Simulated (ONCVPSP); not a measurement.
**An ONCV potential for Cu, from input to tests**

Aim: build the potential from the settings below, then test how well it stands in for the atom: other configurations, scattering, ghost states and the plane-wave cutoff that it needs.

Method: ONCVPSP 4.0.1.1 (patched build), PBE, scalar-relativistic.

## Step 1: The design

The settings as typed:

| Property | Result |
| --- | --- |
| element | copper (Cu, Z = 29) |
| type | optimised norm-conserving Vanderbilt (ONCV) |
| frozen core | [Ne] |
| valence charge | 19 |
| reference configuration | 3s2 3p6 3d10 4s0.5 4p0.5 |
| partial waves | 3s+4s: rc 1.35 bohr, ncon 4, nbas 9, qcut 8 1/bohr, 2 projectors; 3p+4p: rc 1.20 bohr, ncon 4, nbas 9, qcut 12.3 1/bohr, 2 projectors; 3d: rc 1.10 bohr, ncon 5, nbas 10, qcut 11.1 1/bohr, local |
| local potential | the d channel |
| core correction | not asked for |

The nodes and maxima of the atom's own shells, from an earlier all-electron run, set the scale for the radii.

All-electron outer shells of the reference configuration (PBE, scalar-relativistic, ld1.x):

```tsv
shell	level (eV)	outermost node (bohr)	outermost maximum (bohr)
2s	-1063.54	0.07	0.20
2p	-918.05	–	0.16
3s	-115.85	0.29	0.61
3p	-73.30	0.26	0.62
3d	-6.18	–	0.60
4s	-5.42	0.89	2.24
4p	-1.27	0.97	3.47
```

## Step 2: The generation run

File Cu.dat:

```
# ATOM AND REFERENCE CONFIGURATION
# atsym  z   nc   nv     iexc    psfile
  Cu 29.00    3    5        4      upf
#
#   n    l    f
    1    0    2.00
    2    0    2.00
    2    1    6.00
    3    0    2.00
    3    1    6.00
    3    2   10.00
    4    0    0.50
    4    1    0.50
#
# PSEUDOPOTENTIAL AND OPTIMIZATION
# lmax
    2
#
#   l,   rc,      ep,       ncon, nbas, qcut
    0    1.35    0.00    4    9    8.00
    1    1.20    0.00    4    9   12.30
    2    1.10    0.00    5   10   11.10
#
# LOCAL POTENTIAL
# lloc, lpopt,  rc(5),   dvloc0
    2    5    1.10    0.00
#
# VANDERBILT-KLEINMAN-BYLANDER PROJECTORs
# l, nproj, debl
    0    2    2.10
    1    2    2.60
    2    0    2.40
#
# MODEL CORE CHARGE
# icmod, fcfact, rcfact
    0    0.00    0.00
#
# LOG DERIVATIVE ANALYSIS
# epsh1, epsh2, depsh
   -6.00    5.00    0.04
#
# OUTPUT GRID
# rlmax, drl
    6.00    0.01
#
# TEST CONFIGURATIONS
# ncnf
    4
# nvcnf
#   n    l    f
    5
    3    0    2.00
    3    1    6.00
    3    2   10.00
    4    0    1.00
    4    1    0.00
#
    5
    3    0    2.00
    3    1    6.00
    3    2   10.00
    4    0    0.00
    4    1    0.00
#
    5
    3    0    2.00
    3    1    6.00
    3    2    9.00
    4    0    0.00
    4    1    0.00
#
    5
    3    0    1.00
    3    1    6.00
    3    2   10.00
    4    0    1.00
    4    1    0.00
#
```

The run is started by

```console
$ oncvpsp.x < Cu.dat > Cu.out
```

The output, Cu.out (without the consistency checks and plot data):

```text
ONCVPSP  (Optimized Norm-Conservinng Vanderbilt PSeudopotential)
scalar-relativistic version 4.0.1.1, modified

#   n    l    f        energy (Ha)
    1    0    2.00    -3.2531653E+02
    2    0    2.00    -3.9084380E+01
    2    1    6.00    -3.3737658E+01
    3    0    2.00    -4.2573495E+00
    3    1    6.00    -2.6936304E+00
    3    2   10.00    -2.2711119E-01
    4    0    0.50    -1.9908346E-01
    4    1    0.50    -4.6691018E-02

Reference configufation results
  iterations    34
  all-electron total energy (Ha)   -1.65477534D+03

Begin loop to  construct optimized pseudo wave functions
and semi-local pseudopoentials for all angular momenta

Calculating optimized projector #   1

 for l=   0

    Fraction of norm inside rc  0.975616
    Optimizing pswf for qcut=   7.99 a_B^-1,  ecut=  31.92 Ha
    Residual kinetic energy error=  4.26D-06 Ha

    Energy error per electron        Cutoff
         Ha          eV             Ha
         0.01000     0.27211       13.17
         0.00100     0.02721       16.67
         0.00010     0.00272       19.62
         0.00001     0.00027       26.19

Calculating optimized projector #   2

 for l=   0

    Fraction of norm inside rc  0.051793
    Optimizing pswf for qcut=   7.99 a_B^-1,  ecut=  31.92 Ha
    Residual kinetic energy error=  1.19D-05 Ha

    Energy error per electron        Cutoff
         Ha          eV             Ha
         0.01000     0.27211        8.81
         0.00100     0.02721       12.75
         0.00010     0.00272       22.39
         0.00001     0.00027       33.47

Calculating optimized projector #   1

 for l=   1

    Fraction of norm inside rc  0.914567
    Optimizing pswf for qcut=  12.29 a_B^-1,  ecut=  75.48 Ha
    Residual kinetic energy error=  5.28D-08 Ha

    Energy error per electron        Cutoff
         Ha          eV             Ha
         0.01000     0.27211       36.52
         0.00100     0.02721       46.59
         0.00010     0.00272       55.34
         0.00001     0.00027       62.53

Calculating optimized projector #   2

 for l=   1

    Fraction of norm inside rc  0.008509
    Optimizing pswf for qcut=  12.29 a_B^-1,  ecut=  75.48 Ha
    Residual kinetic energy error=  1.43D-09 Ha

    Energy error per electron        Cutoff
         Ha          eV             Ha
         0.01000     0.27211       17.62
         0.00100     0.02721       29.61
         0.00010     0.00272       40.53
         0.00001     0.00027       50.44

Calculating optimized projector #   1

 for l=   2

    Fraction of norm inside rc  0.659293
    Optimizing pswf for qcut=  11.08 a_B^-1,  ecut=  61.41 Ha
    Residual kinetic energy error=  4.30D-03 Ha

    Energy error per electron        Cutoff
         Ha          eV             Ha
         0.01000     0.27211       56.63
         0.00100     0.02721      175.32
         0.00010     0.00272      305.74
         0.00001     0.00027      376.38

Construct Vanderbilt / Kleinmman-Bylander projectors

B matrix Hermiticity error, ll=   0
   1   2    4.3089E-04

  Orthonormal projector coefficients -6.3915E+02  1.4086E+01

B matrix Hermiticity error, ll=   1
   1   2    1.3872E-04

  Orthonormal projector coefficients  8.0080E+00 -5.5971E+00

Pseudoatom total energy -195.205994

Diagnostic tests using Vanderbilt-Kleinman-Bylander pseudopotentials
  1 or more projectors used as specified by nproj input data

   l    rcore       rmatch      e in        delta e   norm test  slope test

   0   1.3525947   1.3936624  -4.2573495   0.0000071   1.0001680   1.0001396
   0   1.3525947   1.3936624  -0.1990835   0.0000033   1.0000336   1.0000267

   1   1.2000741   1.2365110  -2.6936304  -0.0000084   1.0002487   1.0002550
   1   1.2000741   1.2365110  -0.0466910   0.0000023   1.0000743   1.0000683

   2   1.1036626   1.1371722  -0.2271112  -0.0000022   0.9999897   0.9999976

 Testing for bound ghosts
   n   l    E NL Schr. Eq   E Basis Diag.   E Cutoff

       0                     -603.246015    191.93  WARNING - GHOST(-)
   1   0       -4.257342       -4.256633    191.93
   2   0       -0.199080       -0.086538    191.93

   2   1       -2.693639       -2.693544    275.21
   3   1       -0.046689        0.335951    275.21

 Testing for highly-localized positive-energy ghosts
       l    <radius>/rc     E Basis Diag.   E Cutoff

Test configuration 0

   n   l     f        eae           eps        diff
   1   0  2.0000 -325.31653246
   2   0  2.0000  -39.08438029
   2   1  6.0000  -33.73765802
   3   0  2.0000   -4.25734952   -4.25734242    7.10D-06
   3   1  6.0000   -2.69363044   -2.69363889   -8.45D-06
   3   2 10.0000   -0.22711119   -0.22711342   -2.23D-06
   4   0  0.5000   -0.19908346   -0.19908015    3.31D-06
   4   1  0.5000   -0.04669102   -0.04668873    2.28D-06

    Total energies and differences
      AE_ref= -1.65477534D+03  AE_tst= -1.65477534D+03  dif=  0.00D+00
      PS_ref= -1.95205994D+02  PS_tst= -1.95205994D+02  dif=  3.41D-13
      PSP excitation error= -3.41D-13

Test configuration 1

   n   l     f        eae           eps        diff
   1   0  2.0000 -325.27451999
   2   0  2.0000  -39.04522397
   2   1  6.0000  -33.69828223
   3   0  2.0000   -4.21529237   -4.21568898   -3.97D-04
   3   1  6.0000   -2.65123870   -2.65150663   -2.68D-04
   3   2 10.0000   -0.18516466   -0.18528022   -1.16D-04
   4   0  1.0000   -0.16941097   -0.16946684   -5.59D-05

    Total energies and differences
      AE_ref= -1.65477534D+03  AE_tst= -1.65484922D+03  dif= -7.39D-02
      PS_ref= -1.95205994D+02  PS_tst= -1.95279972D+02  dif= -7.40D-02
      PSP excitation error=  9.74D-05

Test configuration 2

   n   l     f        eae           eps        diff
   1   0  2.0000 -325.59186900
   2   0  2.0000  -39.35290449
   2   1  6.0000  -34.00678728
   3   0  2.0000   -4.53200588   -4.53129402    7.12D-04
   3   1  6.0000   -2.96913099   -2.96874037    3.91D-04
   3   2 10.0000   -0.50194273   -0.50193243    1.03D-05

    Total energies and differences
      AE_ref= -1.65477534D+03  AE_tst= -1.65454971D+03  dif=  2.26D-01
      PS_ref= -1.95205994D+02  PS_tst= -1.94980289D+02  dif=  2.26D-01
      PSP excitation error= -7.21D-05

Test configuration 3

psatom: WARNING lschvkbb convergence error n,l,iter=   3   1   4
ea(ii),et,emin,emax -5.114859E-02 -5.626345E-02 -5.626345E-02 -5.626345E-02
run_config: WARNING for fully non-local PS atom, stg. 1
 WARNING no output for configuration 4

Test configuration 4

   n   l     f        eae           eps        diff
   1   0  2.0000 -326.01798412
   2   0  2.0000  -39.67182479
   2   1  6.0000  -34.33460097
   3   0  1.0000   -4.80149043   -4.82356609   -2.21D-02
   3   1  6.0000   -3.23221452   -3.24507031   -1.29D-02
   3   2 10.0000   -0.72857784   -0.73417571   -5.60D-03
   4   0  1.0000   -0.50270276   -0.50218397    5.19D-04

    Total energies and differences
      AE_ref= -1.65477534D+03  AE_tst= -1.65035718D+03  dif=  4.42D+00
      PS_ref= -1.95205994D+02  PS_tst= -1.90776169D+02  dif=  4.43D+00
      PSP excitation error= -1.17D-02
```

Run time: 2.8 s. Hardware: 1 thread of Intel Xeon 6975P-C, shared host.

All-electron and pseudo partial waves u(r) = r·R(r), from the program's wave files:

```tsv
r (bohr)	3p AE	3p PS
0.068	-0.4669	0.0424
0.135	-0.6466	0.1599
0.202	-0.3816	0.3349
0.270	0.0685	0.5445
0.338	0.5081	0.7571
0.405	0.8473	0.9434
0.473	1.0769	1.0897
0.540	1.2000	1.1813
0.608	1.2434	1.2204
0.675	1.2278	1.2112
0.742	1.1742	1.1653
0.810	1.0963	1.0926
0.878	1.0061	1.0049
0.945	0.9129	0.9125
1.013	0.8190	0.8188
1.080	0.7305	0.7303
1.148	0.6465	0.6463
1.215	0.5705	0.5703
1.283	0.5004	0.5003
1.350	0.4385	0.4384
1.418	0.3824	0.3823
1.485	0.3335	0.3334
1.553	0.2896	0.2895
1.620	0.2517	0.2516
1.688	0.2179	0.2179
1.755	0.1889	0.1889
```

## Step 3: Transferability, from the output's test configurations

1 test gave no usable energy difference (3s2 3p6 3d9 4s0 4p0).

Energies count from the reference configuration 3s2 3p6 3d10 4s0.5 4p0.5; the error is all-electron less pseudo.

| valence configuration | charge | ΔE all-electron (eV) | error AE − PS (meV) |
| --- | --- | --- | --- |
| 3s2 3p6 3d10 4s1 4p0 | 0 | -2.010 | +2.7 |
| 3s2 3p6 3d10 4s0 4p0 | +1 | 6.140 | -2.0 |
| 3s1 3p6 3d10 4s1 4p0 | +1 | 120.223 | -318 |

## Step 4: Scattering by logarithmic derivatives

Taken from the files of the generation run. The phase is arctan(r·R′/R) of the radial function R, unwrapped, with energies in Ha. A pole is an energy at which the radial function vanishes at the test radius. The pseudo phase is shifted by a multiple of π to meet the all-electron one at the reference energy. Levels narrower than the energy grid can be missing from the poles. The last column is the largest difference on the grid between −0.5 and +0.5 Ha.

```tsv
channel	radius (bohr)	reference (Ha)	poles AE	poles PS	window around the reference with phases within 0.05 rad (Ha)	largest difference near zero (rad)
s	1.37	-0.20	-3.94	-3.94	the whole range	0.001
p	1.21	-0.05	-1.84	-1.84	the whole range	0.000
d	1.12	-0.23	1.27	1.45	-1.3 to 2.0	0.009
```

Phases (rad) along the scan:

```tsv
E (Ha)	d AE	d PS	p AE	p PS
-5.96	1.216	1.230	1.140	1.139
-5.40	1.189	1.205	1.069	1.068
-4.84	1.156	1.174	0.949	0.948
-4.28	1.113	1.135	0.704	0.704
-3.72	1.054	1.081	0.082	0.082
-3.16	0.971	1.004	-0.868	-0.868
-2.60	0.841	0.882	-1.327	-1.327
-2.04	0.616	0.668	-1.525	-1.525
-1.48	0.193	0.249	-1.638	-1.639
-0.92	-0.461	-0.437	-1.721	-1.721
-0.36	-0.996	-0.996	-1.792	-1.792
0.20	-1.292	-1.288	-1.864	-1.864
0.76	-1.464	-1.449	-1.946	-1.946
1.32	-1.579	-1.552	-2.049	-2.050
1.88	-1.671	-1.627	-2.193	-2.195
2.44	-1.753	-1.687	-2.411	-2.415
3.00	-1.837	-1.742	-2.752	-2.763
3.56	-1.935	-1.794	-3.219	-3.242
4.12	-2.062	-1.849	-3.670	-3.698
4.68	-2.245	-1.910	-3.983	-4.010
```

## Step 5: Plane-wave cutoff and ghosts

From the same output: the cutoffs (Ha) at which the residual kinetic energy of the hardest occupied pseudo-wave falls to 1 and 0.1 mHa per electron are 175 Ha and 306 Ha.

The program's own ghost test: GHOST(-) flagged for s at -16415.2 eV; no localised positive-energy state flagged.

Cutoff (Ha) at which the first wave of each channel reaches a given error (Ha per electron):

```tsv
error	s	p	d
1.0e-02	13.2	36.5	56.6
3.2e-03	15.0	41.7	65.1
1.0e-03	16.7	46.6	175.3
3.2e-04	18.3	51.4	279.2
1.0e-04	19.6	55.3	305.7
3.2e-05	21.0	59.2	324.6
1.0e-05	26.2	62.5	376.4
```

## Step 6: What came out

| quantity | value |
| --- | --- |
| cutoffs for 1 and 0.1 mHa per electron, occupied waves | 175 Ha and 306 Ha |
| bound ghosts | s at -16415.16 eV |
| GHOST(+) flags | none at low energy |
| largest test error (AE − PS) | -318 meV, for 3s1 3p6 3d10 4s1 4p0 (1 test unsolved) |
| largest phase difference near zero energy, channels read | 0.009 rad |

What this shows: It has a bound ghost (s), a state that the atom doesn't have, and that rules the file out. By total energies transferability is fair for so large an energy: the largest error is 318 meV on 120.2 eV, for 3s1 3p6 3d10 4s1 4p0. That test lies far up in energy; among those under 40 eV, nearer to bonding, the largest error is 2.7 meV. Of the tests 1 gave no usable energy difference, which is a warning in itself. It counts as very hard, with 175 Ha needed at the looser tolerance. At the looser tolerance the 3d wave is the slowest; 3p needs 47 Ha. Near zero energy the phases of the channels with partial waves agree within 0.009 rad.
